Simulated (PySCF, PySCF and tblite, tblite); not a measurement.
# C₄H₁₁BO: a scan of pyramidal angle, part 2 of 4

PySCF and tblite. Atoms count from 0. The steps go on from the part before.

## 9. Shieldings, coordinate held at -23.9: PBE0/pcSseg-1

What the job is given:

```
{"job": {"kind": "nmr", "xc": "PBE0", "basis": "pcSseg-1", "every": 1, "pop": false}, "charge": 0, "multiplicity": 1}
B      2.220234    -0.444383     0.150582
O      0.661886    -0.157666    -0.185866
C      0.145173     1.145640    -0.007941
C     -1.338234     1.031215    -0.377842
C     -1.650684    -0.468383    -0.212664
C     -0.320783    -1.076890     0.246227
H      2.343956    -0.335566     1.333793
H      2.396006    -1.549357    -0.245899
H      2.799725     0.388086    -0.466216
H      0.712833     1.817004    -0.652140
H      0.273460     1.462690     1.036374
H     -1.503341     1.346068    -1.407012
H     -1.954131     1.652165     0.269479
H     -1.963753    -0.901521    -1.161434
H     -2.437627    -0.646067     0.517371
H     -0.093320    -2.041293    -0.207668
H     -0.284583    -1.181551     1.339598
```

Log:

```text
coarse grid: 13336 points
cycle   1  E = -258.6470885911  dE =  6.404e-01  |g| = 4.014e-01  |ddm| = 3.424e+00
cycle   2  E = -258.6524416248  dE = -5.353e-03  |g| = 4.170e-01  |ddm| = 7.432e-01
cycle   3  E = -258.6893809406  dE = -3.694e-02  |g| = 9.293e-02  |ddm| = 3.594e-01
cycle   4  E = -258.6908026912  dE = -1.422e-03  |g| = 2.446e-02  |ddm| = 6.455e-02
cycle   5  E = -258.6909264106  dE = -1.237e-04  |g| = 5.638e-03  |ddm| = 1.884e-02
cycle   6  E = -258.6909330112  dE = -6.601e-06  |g| = 1.739e-03  |ddm| = 5.623e-03
final grid: 126344 points
cycle   7  E = -258.7387515453  dE = -3.963e-05  |g| = 1.390e-02  |ddm| = 2.691e-02
cycle   8  E = -258.7387186079  dE =  3.294e-05  |g| = 1.965e-02  |ddm| = 1.847e-02
cycle   9  E = -258.7387884262  dE = -6.982e-05  |g| = 1.574e-03  |ddm| = 1.085e-02
cycle  10  E = -258.7387890080  dE = -5.818e-07  |g| = 2.402e-04  |ddm| = 1.490e-03
cycle  11  E = -258.7387890192  dE = -1.127e-08  |g| = 7.188e-05  |ddm| = 2.283e-04
cycle  12  E = -258.7387890205  dE = -1.285e-09  |g| = 1.246e-05  |ddm| = 7.465e-05
cycle  13  E = -258.7387890206  dE = -4.513e-11  |g| = 1.938e-06  |ddm| = 1.445e-05
converged SCF energy = -258.7387890206

GIAO shielding tensors (ppm)
atom      isotropic    diamagn.    paramagn.     s11        s22        s33       span
  0 B      106.356     188.285     -81.929     80.673     82.301    156.094     75.421
  1 O      281.268     401.853    -120.585    186.029    314.132    343.644    157.615
  2 C      110.737     246.464    -135.727     62.973     98.253    170.984    108.011
  3 C      160.640     250.073     -89.432    130.104    173.950    177.868     47.763
  4 C      160.588     250.025     -89.437    130.153    173.808    177.805     47.652
  5 C      110.698     246.505    -135.807     63.005     98.239    170.851    107.846
  6 H       28.905      30.544      -1.638     25.506     26.478     34.732      9.226
  7 H       28.744      30.643      -1.899     25.601     25.947     34.684      9.083
  8 H       28.744      30.640      -1.896     25.599     25.947     34.686      9.087
  9 H       27.422      30.142      -2.720     22.747     26.833     32.686      9.938
 10 H       28.165      30.648      -2.482     23.102     27.970     33.424     10.322
 11 H       29.555      30.053      -0.498     24.661     27.306     36.699     12.038
 12 H       29.811      29.671       0.140     25.352     27.160     36.921     11.569
 13 H       29.554      30.063      -0.509     24.654     27.314     36.696     12.042
 14 H       29.813      29.658       0.156     25.363     27.148     36.929     11.567
 15 H       27.425      30.150      -2.725     22.758     26.829     32.688      9.930
 16 H       28.170      30.660      -2.490     23.114     27.959     33.437     10.324
```

Run time: 7.9 s. Hardware: 1 thread of AMD EPYC 9R45, shared host; peak memory 0.75 GiB.

In short: HOMO -7.59 eV, LUMO 0.71 eV; dipole 5.71 D.

## 10. Shieldings, coordinate held at 32.2: PBE0/pcSseg-1

What the job is given:

```
{"job": {"kind": "nmr", "xc": "PBE0", "basis": "pcSseg-1", "every": 1, "pop": false}, "charge": 0, "multiplicity": 1}
B      1.929692    -0.488934    -0.336076
O      0.697413    -0.032872     0.723868
C      0.088824     1.224861     0.457861
C     -1.109693     0.956095    -0.468830
C     -1.294601    -0.566898    -0.384915
C     -0.383779    -0.952114     0.780365
H      2.834055    -0.689432     0.403833
H      1.552953    -1.463556    -0.900852
H      2.101047     0.432868    -1.063501
H      0.837911     1.882393     0.022857
H     -0.248260     1.643084     1.415586
H     -0.894612     1.269178    -1.487959
H     -1.992511     1.492782    -0.123782
H     -0.937232    -1.043433    -1.296330
H     -2.327817    -0.860002    -0.213292
H      0.014420    -1.962184     0.719121
H     -0.899323    -0.814479     1.740464
```

Log:

```text
coarse grid: 13336 points
cycle   1  E = -258.6412496162  dE =  6.114e-01  |g| = 4.017e-01  |ddm| = 3.414e+00
cycle   2  E = -258.6465833872  dE = -5.334e-03  |g| = 4.138e-01  |ddm| = 7.321e-01
cycle   3  E = -258.6832195621  dE = -3.664e-02  |g| = 8.976e-02  |ddm| = 3.537e-01
cycle   4  E = -258.6845082467  dE = -1.289e-03  |g| = 2.786e-02  |ddm| = 6.275e-02
cycle   5  E = -258.6846632959  dE = -1.550e-04  |g| = 6.495e-03  |ddm| = 2.247e-02
cycle   6  E = -258.6846717673  dE = -8.471e-06  |g| = 1.785e-03  |ddm| = 6.383e-03
final grid: 126344 points
cycle   7  E = -258.7334686931  dE = -3.470e-05  |g| = 1.435e-02  |ddm| = 2.853e-02
cycle   8  E = -258.7334273528  dE =  4.134e-05  |g| = 2.109e-02  |ddm| = 1.994e-02
cycle   9  E = -258.7335081537  dE = -8.080e-05  |g| = 1.611e-03  |ddm| = 1.201e-02
cycle  10  E = -258.7335087561  dE = -6.024e-07  |g| = 2.699e-04  |ddm| = 1.537e-03
cycle  11  E = -258.7335087708  dE = -1.468e-08  |g| = 5.881e-05  |ddm| = 2.555e-04
cycle  12  E = -258.7335087716  dE = -8.631e-10  |g| = 1.578e-05  |ddm| = 6.554e-05
converged SCF energy = -258.7335087716

GIAO shielding tensors (ppm)
atom      isotropic    diamagn.    paramagn.     s11        s22        s33       span
  0 B       94.753     190.757     -96.004     54.100     73.341    156.818    102.718
  1 O      284.927     398.088    -113.161    208.556    314.528    331.698    123.142
  2 C      107.583     246.339    -138.756     65.303     85.343    172.103    106.800
  3 C      162.036     250.444     -88.408    132.204    175.870    178.034     45.830
  4 C      161.687     250.543     -88.856    133.366    174.051    177.643     44.278
  5 C      108.171     246.918    -138.747     68.027     90.036    166.449     98.422
  6 H       27.777      30.623      -2.845     23.936     25.628     33.768      9.832
  7 H       28.548      31.802      -3.254     23.995     26.093     35.556     11.561
  8 H       28.643      31.681      -3.038     24.330     26.260     35.337     11.007
  9 H       27.235      30.080      -2.845     23.081     26.264     32.360      9.279
 10 H       27.976      29.785      -1.809     22.598     26.981     34.349     11.751
 11 H       29.406      30.588      -1.183     25.267     26.602     36.347     11.080
 12 H       29.934      30.146      -0.213     25.155     27.367     37.279     12.124
 13 H       29.170      31.032      -1.862     25.268     26.479     35.763     10.495
 14 H       29.986      29.995      -0.009     25.314     27.212     37.433     12.119
 15 H       27.383      30.017      -2.634     23.320     26.001     32.827      9.507
 16 H       28.266      30.119      -1.852     23.048     26.831     34.920     11.872
```

It took 8.3 s on 1 thread of AMD EPYC 9R45, shared host; peak memory 0.76 GiB.

In short: HOMO -7.71 eV, LUMO 0.85 eV; dipole 5.06 D.

## 11. Shieldings, coordinate held at 11.9: PBE0/pcSseg-1

What the job is given:

```
{"job": {"kind": "nmr", "xc": "PBE0", "basis": "pcSseg-1", "every": 1, "pop": false}, "charge": 0, "multiplicity": 1}
B      2.171006    -0.484342    -0.140731
O      0.666261    -0.087940     0.387203
C      0.091543     1.195869     0.283012
C     -1.250576     0.997284    -0.443707
C     -1.519724    -0.513407    -0.323520
C     -0.381794    -1.011462     0.576993
H      2.832023    -0.519777     0.845810
H      2.041825    -1.539730    -0.670189
H      2.471145     0.387184    -0.889657
H      0.788411     1.837739    -0.254371
H     -0.069226     1.601227     1.292014
H     -1.172148     1.294062    -1.487811
H     -2.037300     1.589113     0.020619
H     -1.461371    -0.991137    -1.300172
H     -2.495316    -0.727713     0.107577
H     -0.014680    -2.002319     0.315456
H     -0.686310    -1.001577     1.633341
```

Log:

```text
coarse grid: 13336 points
cycle   1  E = -258.6403842481  dE =  6.281e-01  |g| = 4.065e-01  |ddm| = 3.418e+00
cycle   2  E = -258.6430119670  dE = -2.628e-03  |g| = 4.373e-01  |ddm| = 7.269e-01
cycle   3  E = -258.6831401566  dE = -4.013e-02  |g| = 8.810e-02  |ddm| = 3.618e-01
cycle   4  E = -258.6844086902  dE = -1.269e-03  |g| = 2.540e-02  |ddm| = 6.145e-02
cycle   5  E = -258.6845418995  dE = -1.332e-04  |g| = 6.104e-03  |ddm| = 2.044e-02
cycle   6  E = -258.6845497752  dE = -7.876e-06  |g| = 1.647e-03  |ddm| = 5.974e-03
final grid: 126344 points
cycle   7  E = -258.7330557783  dE = -3.887e-05  |g| = 1.346e-02  |ddm| = 2.737e-02
cycle   8  E = -258.7330256504  dE =  3.013e-05  |g| = 1.890e-02  |ddm| = 1.820e-02
cycle   9  E = -258.7330907330  dE = -6.508e-05  |g| = 1.522e-03  |ddm| = 1.063e-02
cycle  10  E = -258.7330912784  dE = -5.454e-07  |g| = 2.428e-04  |ddm| = 1.472e-03
cycle  11  E = -258.7330912900  dE = -1.157e-08  |g| = 6.855e-05  |ddm| = 2.312e-04
cycle  12  E = -258.7330912912  dE = -1.159e-09  |g| = 1.307e-05  |ddm| = 6.575e-05
cycle  13  E = -258.7330912912  dE = -4.468e-11  |g| = 1.863e-06  |ddm| = 1.388e-05
converged SCF energy = -258.7330912912

GIAO shielding tensors (ppm)
atom      isotropic    diamagn.    paramagn.     s11        s22        s33       span
  0 B       98.819     188.602     -89.784     63.173     76.858    156.425     93.252
  1 O      295.635     402.589    -106.954    194.826    338.428    353.651    158.825
  2 C      110.207     245.474    -135.267     63.660     93.809    173.151    109.491
  3 C      161.090     250.590     -89.500    130.426    175.648    177.197     46.771
  4 C      160.704     250.114     -89.411    131.446    174.080    176.584     45.138
  5 C      109.927     245.839    -135.912     64.346     94.353    171.081    106.735
  6 H       28.102      30.299      -2.198     24.529     25.683     34.093      9.565
  7 H       28.540      31.109      -2.570     24.725     25.898     34.996     10.271
  8 H       28.567      31.109      -2.542     24.802     25.941     34.958     10.156
  9 H       27.303      30.075      -2.772     22.735     26.986     32.188      9.452
 10 H       27.893      29.906      -2.013     22.543     27.098     34.038     11.495
 11 H       29.530      30.507      -0.978     24.939     27.129     36.520     11.581
 12 H       29.954      29.910       0.044     25.220     27.379     37.264     12.044
 13 H       29.552      30.690      -1.138     24.893     27.272     36.492     11.599
 14 H       29.977      29.743       0.234     25.350     27.234     37.347     11.998
 15 H       27.335      30.035      -2.700     22.871     26.854     32.280      9.409
 16 H       28.003      30.044      -2.041     22.718     27.036     34.256     11.539
```

Wall time 8.1 s (1 thread of AMD EPYC 9R45, shared host); peak memory 0.76 GiB.

In short: HOMO -7.40 eV, LUMO 0.74 eV; dipole 5.59 D.

## 12. Shieldings, coordinate held at -12.5: PBE0/pcSseg-1

What the job is given:

```
{"job": {"kind": "nmr", "xc": "PBE0", "basis": "pcSseg-1", "every": 1, "pop": false}, "charge": 0, "multiplicity": 1}
B      2.241809    -0.461880     0.068513
O      0.657990    -0.133667     0.009061
C      0.120985     1.166991     0.086337
C     -1.325911     1.024525    -0.404840
C     -1.633882    -0.476297    -0.244005
C     -0.346335    -1.061623     0.349010
H      2.570101    -0.399257     1.213637
H      2.315934    -1.555344    -0.388548
H      2.727172     0.380499    -0.613142
H      0.736791     1.817456    -0.534830
H      0.153703     1.532838     1.123281
H     -1.408703     1.324232    -1.448302
H     -2.001828     1.644261     0.180719
H     -1.849061    -0.928986    -1.210440
H     -2.484910    -0.652141     0.410729
H     -0.062712    -2.026033    -0.072364
H     -0.421577    -1.160175     1.442021
```

Log:

```text
coarse grid: 13336 points
cycle   1  E = -258.6450666259  dE =  6.426e-01  |g| = 4.048e-01  |ddm| = 3.421e+00
cycle   2  E = -258.6486312860  dE = -3.565e-03  |g| = 4.312e-01  |ddm| = 7.484e-01
cycle   3  E = -258.6877568598  dE = -3.913e-02  |g| = 9.092e-02  |ddm| = 3.687e-01
cycle   4  E = -258.6891224896  dE = -1.366e-03  |g| = 2.434e-02  |ddm| = 6.406e-02
cycle   5  E = -258.6892461232  dE = -1.236e-04  |g| = 5.693e-03  |ddm| = 1.912e-02
cycle   6  E = -258.6892529911  dE = -6.868e-06  |g| = 1.675e-03  |ddm| = 5.650e-03
final grid: 126344 points
cycle   7  E = -258.7362449557  dE = -3.968e-05  |g| = 1.313e-02  |ddm| = 2.721e-02
cycle   8  E = -258.7362180807  dE =  2.687e-05  |g| = 1.816e-02  |ddm| = 1.738e-02
cycle   9  E = -258.7362784273  dE = -6.035e-05  |g| = 1.522e-03  |ddm| = 1.013e-02
cycle  10  E = -258.7362789703  dE = -5.430e-07  |g| = 2.284e-04  |ddm| = 1.453e-03
cycle  11  E = -258.7362789803  dE = -1.003e-08  |g| = 7.192e-05  |ddm| = 2.221e-04
cycle  12  E = -258.7362789816  dE = -1.283e-09  |g| = 1.110e-05  |ddm| = 7.127e-05
cycle  13  E = -258.7362789816  dE = -3.297e-11  |g| = 1.994e-06  |ddm| = 1.205e-05
converged SCF energy = -258.7362789816

GIAO shielding tensors (ppm)
atom      isotropic    diamagn.    paramagn.     s11        s22        s33       span
  0 B      105.703     187.908     -82.205     78.715     82.078    156.315     77.601
  1 O      288.979     403.400    -114.422    183.890    331.579    351.467    167.577
  2 C      111.844     245.756    -133.912     64.568     99.153    171.812    107.243
  3 C      160.792     250.249     -89.457    130.221    174.314    177.841     47.620
  4 C      160.724     250.108     -89.384    130.456    173.988    177.728     47.272
  5 C      111.664     245.887    -134.223     64.387     99.105    171.500    107.113
  6 H       28.668      30.278      -1.611     25.400     26.183     34.420      9.020
  7 H       28.717      30.763      -2.046     25.569     25.806     34.777      9.208
  8 H       28.718      30.752      -2.034     25.572     25.817     34.767      9.195
  9 H       27.429      30.113      -2.684     22.745     26.987     32.556      9.812
 10 H       28.038      30.283      -2.246     22.931     27.453     33.729     10.798
 11 H       29.527      30.204      -0.677     24.694     27.258     36.629     11.935
 12 H       29.846      29.700       0.146     25.281     27.224     37.034     11.753
 13 H       29.536      30.241      -0.705     24.682     27.294     36.630     11.948
 14 H       29.854      29.659       0.195     25.311     27.192     37.059     11.748
 15 H       27.426      30.131      -2.705     22.757     26.987     32.533      9.777
 16 H       28.049      30.326      -2.277     22.957     27.443     33.747     10.789
```

Wall time 8 s (1 thread of AMD EPYC 9R45, shared host); peak memory 0.76 GiB.

This run: HOMO -7.43 eV, LUMO 0.69 eV; dipole 5.79 D.

## 13. Shieldings, coordinate held at -32.4: PBE0/pcSseg-1

What the job is given:

```
{"job": {"kind": "nmr", "xc": "PBE0", "basis": "pcSseg-1", "every": 1, "pop": false}, "charge": 0, "multiplicity": 1}
B      2.186285    -0.433428     0.193932
O      0.664426    -0.175069    -0.345211
C      0.162799     1.123290    -0.069292
C     -1.339102     1.033141    -0.358431
C     -1.651343    -0.465903    -0.191397
C     -0.296495    -1.077695     0.179917
H      2.149066    -0.292704     1.379719
H      2.427228    -1.544192    -0.146328
H      2.834142     0.390576    -0.361539
H      0.695770     1.829203    -0.705515
H      0.352340     1.376148     0.981325
H     -1.558452     1.361743    -1.373526
H     -1.909114     1.652212     0.331293
H     -2.022559    -0.888295    -1.124155
H     -2.392272    -0.650126     0.583927
H     -0.113464    -2.054931    -0.266297
H     -0.176838    -1.153403     1.268247
```

Log:

```text
coarse grid: 13336 points
cycle   1  E = -258.6470504104  dE =  6.342e-01  |g| = 3.968e-01  |ddm| = 3.429e+00
cycle   2  E = -258.6538593693  dE = -6.809e-03  |g| = 4.026e-01  |ddm| = 7.249e-01
cycle   3  E = -258.6884815691  dE = -3.462e-02  |g| = 9.467e-02  |ddm| = 3.452e-01
cycle   4  E = -258.6899524687  dE = -1.471e-03  |g| = 2.507e-02  |ddm| = 6.470e-02
cycle   5  E = -258.6900811504  dE = -1.287e-04  |g| = 5.712e-03  |ddm| = 1.906e-02
cycle   6  E = -258.6900878228  dE = -6.672e-06  |g| = 1.803e-03  |ddm| = 5.717e-03
final grid: 126344 points
cycle   7  E = -258.7387497034  dE = -4.145e-05  |g| = 1.452e-02  |ddm| = 2.820e-02
cycle   8  E = -258.7387106455  dE =  3.906e-05  |g| = 2.098e-02  |ddm| = 1.934e-02
cycle   9  E = -258.7387897923  dE = -7.915e-05  |g| = 1.660e-03  |ddm| = 1.145e-02
cycle  10  E = -258.7387904412  dE = -6.489e-07  |g| = 2.567e-04  |ddm| = 1.565e-03
cycle  11  E = -258.7387904541  dE = -1.296e-08  |g| = 7.488e-05  |ddm| = 2.470e-04
cycle  12  E = -258.7387904555  dE = -1.395e-09  |g| = 1.370e-05  |ddm| = 7.742e-05
cycle  13  E = -258.7387904556  dE = -5.332e-11  |g| = 1.911e-06  |ddm| = 1.526e-05
converged SCF energy = -258.7387904556

GIAO shielding tensors (ppm)
atom      isotropic    diamagn.    paramagn.     s11        s22        s33       span
  0 B      103.725     188.692     -84.967     74.902     80.943    155.329     80.428
  1 O      275.208     400.194    -124.986    193.321    299.804    332.500    139.179
  2 C      108.607     247.192    -138.585     60.632     95.027    170.163    109.531
  3 C      160.432     249.982     -89.550    130.695    173.154    177.448     46.754
  4 C      160.411     249.957     -89.546    130.700    173.081    177.451     46.751
  5 C      108.486     247.218    -138.732     60.489     94.929    170.040    109.551
  6 H       29.026      30.860      -1.834     25.341     26.692     35.045      9.705
  7 H       28.642      30.545      -1.902     25.350     26.014     34.562      9.212
  8 H       28.644      30.544      -1.899     25.353     26.024     34.555      9.201
  9 H       27.370      30.164      -2.794     22.767     26.705     32.640      9.873
 10 H       28.241      30.994      -2.754     23.139     28.508     33.075      9.936
 11 H       29.602      29.944      -0.342     24.692     27.343     36.773     12.081
 12 H       29.813      29.682       0.131     25.460     27.114     36.865     11.405
 13 H       29.607      29.962      -0.356     24.695     27.352     36.773     12.078
 14 H       29.814      29.675       0.140     25.464     27.108     36.872     11.408
 15 H       27.361      30.175      -2.814     22.760     26.698     32.624      9.863
 16 H       28.228      30.989      -2.761     23.137     28.491     33.056      9.919
```

Wall time 8.1 s (1 thread of AMD EPYC 9R45, shared host); peak memory 0.76 GiB.

This run: HOMO -7.79 eV, LUMO 0.75 eV; dipole 5.52 D.

(Part 2 of 4 ends here.)
